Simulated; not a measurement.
# AgHO: ladder of basis sets

How does the energy of AgHO converge with the basis? Aim: a ladder of basis sets, for AgHO, run from a script.

Program: the Python package of the program. The levels of theory stand in the script. These are calculated values, not measurements.

## 1. Starting point

Bond lengths: O1–Ag2 1.823 Å, O1–H3 1.083 Å. Angles: Ag2–O1–H3 169.1°.

No structure file is read: the coordinates are typed or built in the script.

## 2. The code

agho.py reads:

```python
import dft

XC = 'b3lyp'
DISPERSION = 'd3bj'

agho = (
    dft.Crystal.molecule()
    .atom('O', [-0.2228, -0.0747, -0.1385])
    .atom('Ag', [1.3735, -0.1767, 0.7353])
    .atom('H', [-1.1617, 0.1866, -0.6101])
)

job = agho.calculation().functional(XC, dispersion=DISPERSION)

energies = {}
for basis in ['def2-SVP', 'def2-SVPD', 'def2-TZVP', 'def2-TZVPP']:
    r = job.basis(gaussian=basis).run().report
    size = r['n_frozen'] + r['n_occupied'][0] + r['n_virtual'][0]
    energies[basis] = (r['reference_energy_ev'] / 27.211386246, r['free_energy_ev'] / 27.211386246)
    print(f'{basis:14s} {size:4d} orbitals  reference {energies[basis][0]:14.6f} Ha  total {energies[basis][1]:14.6f} Ha')

last = energies['def2-TZVPP'][1]
for basis, (_, total) in energies.items():
    print(f'{basis:14s} lies {27.211386 * (total - last):9.4f} eV above def2-TZVPP')
```

## 3. Launch

On the command line:

```bash
$ python agho.py
```

The log of the run:

```text
def2-SVP         50 orbitals  reference    -222.697937 Ha  total    -222.699893 Ha
def2-SVPD        65 orbitals  reference    -222.714787 Ha  total    -222.716744 Ha
def2-TZVP        77 orbitals  reference    -222.833776 Ha  total    -222.835733 Ha
def2-TZVPP      101 orbitals  reference    -222.837263 Ha  total    -222.839220 Ha
def2-SVP       lies    3.7913 eV above def2-TZVPP
def2-SVPD      lies    3.3327 eV above def2-TZVPP
def2-TZVP      lies    0.0949 eV above def2-TZVPP
def2-TZVPP     lies    0.0000 eV above def2-TZVPP
```

Run time: 5.6 s. Hardware: 1 thread of Arm Neoverse V1, shared host; peak memory 0.2 GiB.

## 4. The runs side by side

From the records of these 4 runs:

```
run       basis  energy (eV)  SCF cycles  CPU time (s)
  1    def2-SVP   -6059.9728          18          0.93
  2   def2-SVPD   -6060.4313          18           1.3
  3   def2-TZVP   -6063.6692          17           1.3
  4  def2-TZVPP   -6063.7641          17           1.7
```

## 5. Results

```
                           quantity                      value
                      runs compared                          4
change of the total from set to set  -0.459, -3.238, -0.095 eV
```

Against def2-SVP: def2-SVPD -16.9 mHa, def2-TZVP -135.8 mHa and def2-TZVPP -139.3 mHa. From the first set to the last the time grows from 0.9 to 1.7 s. What to keep in mind:
- The drop along the ladder measures the basis error, and is no property of the molecule.
- The geometry is a force-field or estimated start, not a minimum of this method, and the last set is no limit. Much of the fall in a total is atomic energy, which cancels in bond and reaction energies.
- def2 sets replace the cores of elements past krypton by effective core potentials.
- Total less reference energy is the dispersion correction.
- b3lyp holds the VWN-RPA fit, as in Gaussian; the form of ORCA and Turbomole is b3lyp5.
